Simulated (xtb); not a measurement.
# GeH2SCl2 (SMILES [SH][GeH]([Cl])[Cl]): levels of theory compared

Aim: a comparison of 3 runs (GFN-FF, GFN0-xTB, GFN1-xTB) of GeH2SCl2. 

The calculation is run with xtb 6.7.1.

6 further runs of the same task are left out: 2 that didn't finish, 4 set aside as unsound or not needed.

## (1) Starting point

GeH2SCl2 has 6 atoms, charge 0, and is taken as a singlet. As SMILES, `[SH][GeH]([Cl])[Cl]`. The shape was relaxed beforehand at GFN2-xTB. This is one conformer, not always the lowest.

Bond lengths: S1–Ge2 2.229 Å, Ge2–Cl3 2.106 Å, Ge2–Cl4 2.124 Å, S1–H5 1.327 Å, Ge2–H6 1.532 Å. Angles: S1–Ge2–Cl3 109.3°, S1–Ge2–Cl4 109.8°, Cl3–Ge2–Cl4 109.2°, S1–Ge2–H6 112.2°, Cl3–Ge2–H6 108.6°, Cl4–Ge2–H6 107.7°, Ge2–S1–H5 93.9°.

## (2) Energy and forces at GFN-FF (run 1)

File start.xyz:

```xyz
6

S      0.07983     1.45658    -1.07951
Ge     0.25280    -0.27031     0.31990
Cl     2.11731    -1.20871     0.03932
Cl    -1.29860    -1.66753    -0.06827
H     -1.24668     1.46784    -1.04375
H      0.13734     0.15823     1.78600
```

Command:

```sh
$ xtb start.xyz -c 0 --grad --gff > start.out
```

The program printed:

```text
* xtb version 6.7.1
[...]
         ::                     SUMMARY                     ::
         :::::::::::::::::::::::::::::::::::::::::::::::::::::
         :: total energy              -0.328199558386 Eh    ::
         :: gradient norm              0.028723854876 Eh/a0 ::
         ::.................................................::
         :: bond energy               -0.346451889105 Eh    ::
         :: angle energy               0.018081714229 Eh    ::
         :: torsion energy             0.000256079509 Eh    ::
         :: repulsion energy           0.026901225009 Eh    ::
         :: electrostat energy        -0.023034686554 Eh    ::
         :: dispersion energy         -0.003926400215 Eh    ::
         :: HB energy                 -0.000000806384 Eh    ::
         :: XB energy                  0.000000000000 Eh    ::
         :: bonded atm energy         -0.000024794874 Eh    ::
         :: external energy            0.000000000000 Eh    ::
         :: add. restraining           0.000000000000 Eh    ::
         :: total charge              -0.000000000000 e     ::
[...]
molecular dipole:
                 x           y           z       tot (Debye)
 q only:       -0.305       0.552       0.334       1.814
           -------------------------------------------------
          | TOTAL ENERGY               -0.328199558386 Eh   |
          | GRADIENT NORM               0.028723854876 Eh/α |
           -------------------------------------------------
########################################################################
[WARNING] Runtime exception occurred
-1- gfnff_setup: Could not read topology file.
########################################################################
[...]
```

Standard error:

```text
normal termination of xtb
```

It took 0.013 s on 1 thread of Arm Neoverse V1, shared host.

## (3) Energy and gradient at GFN0-xTB (run 2)

File input.xyz:

```xyz
6

S      0.07983     1.45658    -1.07951
Ge     0.25280    -0.27031     0.31990
Cl     2.11731    -1.20871     0.03932
Cl    -1.29860    -1.66753    -0.06827
H     -1.24668     1.46784    -1.04375
H      0.13734     0.15823     1.78600
```

Command:

```sh
$ xtb input.xyz --gfn 0 --grad | tee out.txt
```

The program printed:

```text
* xtb version 6.7.1
[...]
          :  # basis functions                  44          :
[...]
          :  # electrons                        26          :
[...]
 Zeroth order Hamiltonian       ...        0 min,  0.000 sec ( 15.059%)
[...]
         ::                     SUMMARY                     ::
         :::::::::::::::::::::::::::::::::::::::::::::::::::::
         :: total energy             -15.091786230117 Eh    ::
         :: gradient norm              0.023794316140 Eh/a0 ::
         :: HOMO-LUMO gap              5.957272233235 eV    ::
         ::.................................................::
         :: H0 energy                -15.006561219039 Eh    ::
         :: repulsion energy           0.033076362369 Eh    ::
         :: electrostat energy        -0.116360178057 Eh    ::
         :: -> Gsolv                   0.000000000000 Eh    ::
         ::    -> Gsasa                0.000000000000 Eh    ::
         ::    -> Gshift               0.000000000000 Eh    ::
         :: dispersion energy         -0.001941195390 Eh    ::
         :: short-range corr.          0.000000000000 Eh    ::
         :: add. restraining           0.000000000000 Eh    ::
         :: total charge               0.000000000000 e     ::
         :::::::::::::::::::::::::::::::::::::::::::::::::::::
[...]
        13        2.0000           -0.4190087             -11.4018 (HOMO)
        14                         -0.2000830              -5.4445 (LUMO)
[...]
     #   Z          covCN         q      C6AA      α(0)
     1  16          1.810    -0.141   144.340    20.257
     2  32          3.449     0.649   177.291    23.962
     3  17          0.818    -0.267   105.505    15.701
     4  17          0.817    -0.274   105.755    15.719
     5   1          0.923     0.096     1.819     2.109
     6   1          0.930    -0.064     4.444     3.296
[...]
     #   Z sym  total        # sym  WBO       # sym  WBO       # sym  WBO
 ---------------------------------------------------------------------------
     1  16      2.194 --     2      1.101     5      0.921
     2  32      4.229 --     3      1.139     4      1.111     1      1.101
                             6      0.836
     3  17      1.304 --     2      1.139
     4  17      1.284 --     2      1.111
     5   1      0.969 --     1      0.921
     6   1      0.979 --     2      0.836
 ---------------------------------------------------------------------------
[...]
          | TOTAL ENERGY              -15.091786230117 Eh   |
          | GRADIENT NORM               0.023794316140 Eh/α |
          | HOMO-LUMO GAP               5.957272233235 eV   |
           -------------------------------------------------
[...]
```

Standard error:

```text
normal termination of xtb
```

Wall time 0.026 s (1 thread of Arm Neoverse V1, shared host).

## (4) Energy and gradient at GFN1-xTB (run 3)

File xtb.inp:

```
$chrg 0
$spin 0
$end
```

File struc.tmol:

```
$coord
      0.150849277624      2.752542947786     -2.039980138521  s
      0.477726543758     -0.510808089295      0.604529056446  ge
      4.001134131205     -2.284136533275      0.074309700399  cl
     -2.453994565987     -3.151180673776     -0.129004043624  cl
     -2.355885654775      2.773821263949     -1.972405422030  h
      0.259536875682      0.299007585247      3.375054638034  h
$end
```

Command:

```sh
$ xtb --gfn1 --json -I xtb.inp --grad -- struc.tmol > struc.out 2> xtb.err
```

The program printed:

```text
* xtb version 6.7.1
[...]
[WARNING] Please study the warnings concerning your input carefully
-1- prog_main_parseArguments: The use of '--gfn1' is discouraged, please use '--gfn 1' next time
########################################################################
[...]
          :  # basis functions                  44          :
[...]
          :  # electrons                        26          :
[...]
          :  Hamiltonian                  GFN1-xTB          :
[...]
          :  net charge                          0          :
          :  unpaired electrons                  0          :
[...]
   *** convergence criteria satisfied after 10 iterations ***
[...]
         ::                     SUMMARY                     ::
         :::::::::::::::::::::::::::::::::::::::::::::::::::::
         :: total energy             -15.096010105038 Eh    ::
         :: gradient norm              0.039356915867 Eh/a0 ::
         :: HOMO-LUMO gap              5.840132108493 eV    ::
         ::.................................................::
         :: SCC energy               -15.127555234293 Eh    ::
         :: -> electrostatic           0.011117939628 Eh    ::
         :: repulsion energy           0.034440768669 Eh    ::
         :: dispersion energy         -0.002895639415 Eh    ::
         :: halogen bond corr.         0.000000000000 Eh    ::
         :: add. restraining           0.000000000000 Eh    ::
         :: total charge              -0.000000000000 e     ::
         :::::::::::::::::::::::::::::::::::::::::::::::::::::
[...]
        13        2.0000           -0.4305108             -11.7148 (HOMO)
        14                         -0.2158899              -5.8747 (LUMO)
[...]
     #   Z sym  total        # sym  WBO       # sym  WBO       # sym  WBO
 ---------------------------------------------------------------------------
     1  16      2.307 --     2      1.221     5      0.945
     2  32      4.592 --     3      1.248     1      1.221     4      1.205
                             6      0.887
     3  17      1.377 --     2      1.248
     4  17      1.344 --     2      1.205
     5   1      0.988 --     1      0.945
     6   1      1.002 --     2      0.887
 ---------------------------------------------------------------------------
[...]
          | TOTAL ENERGY              -15.096010105038 Eh   |
          | GRADIENT NORM               0.039356915867 Eh/α |
          | HOMO-LUMO GAP               5.840132108493 eV   |
           -------------------------------------------------
[...]
```

Standard error:

```text
normal termination of xtb
```

It took 0.026 s on 1 thread of Arm Neoverse V1, shared host.

## (5) The series

```
run     level  energy (Eh)  dipole moment (D)  dispersion energy (kJ/mol)  largest force (eV/Å)  wall time
  1    GFN-FF    -0.328200               1.81                      -10.31                 1.160    0.013 s
  2  GFN0-xTB   -15.091786               1.48                       -5.10                 0.910    0.026 s
  3  GFN1-xTB   -15.096010               2.18                       -7.60                 1.423    0.026 s
```

## (6) What came out

```
                       quantity         value
            run 3: total energy  -15.09601 Eh
           run 3: dipole moment        2.18 D
             run 3: HOMO energy     -11.71 eV
             run 3: LUMO energy      -5.87 eV
           run 3: HOMO–LUMO gap       5.84 eV
       run 3: dispersion energy  -7.60 kJ/mol
run 3: largest force on an atom    1.423 eV/Å
```

The dipole moment (its size) runs from 1.48 D (GFN0-xTB) to 2.18 D (GFN1-xTB). Force-field and semi-empirical energies have zeros of their own, so their totals don't compare. All runs together took 0.065 s, the longest 0.026 s.
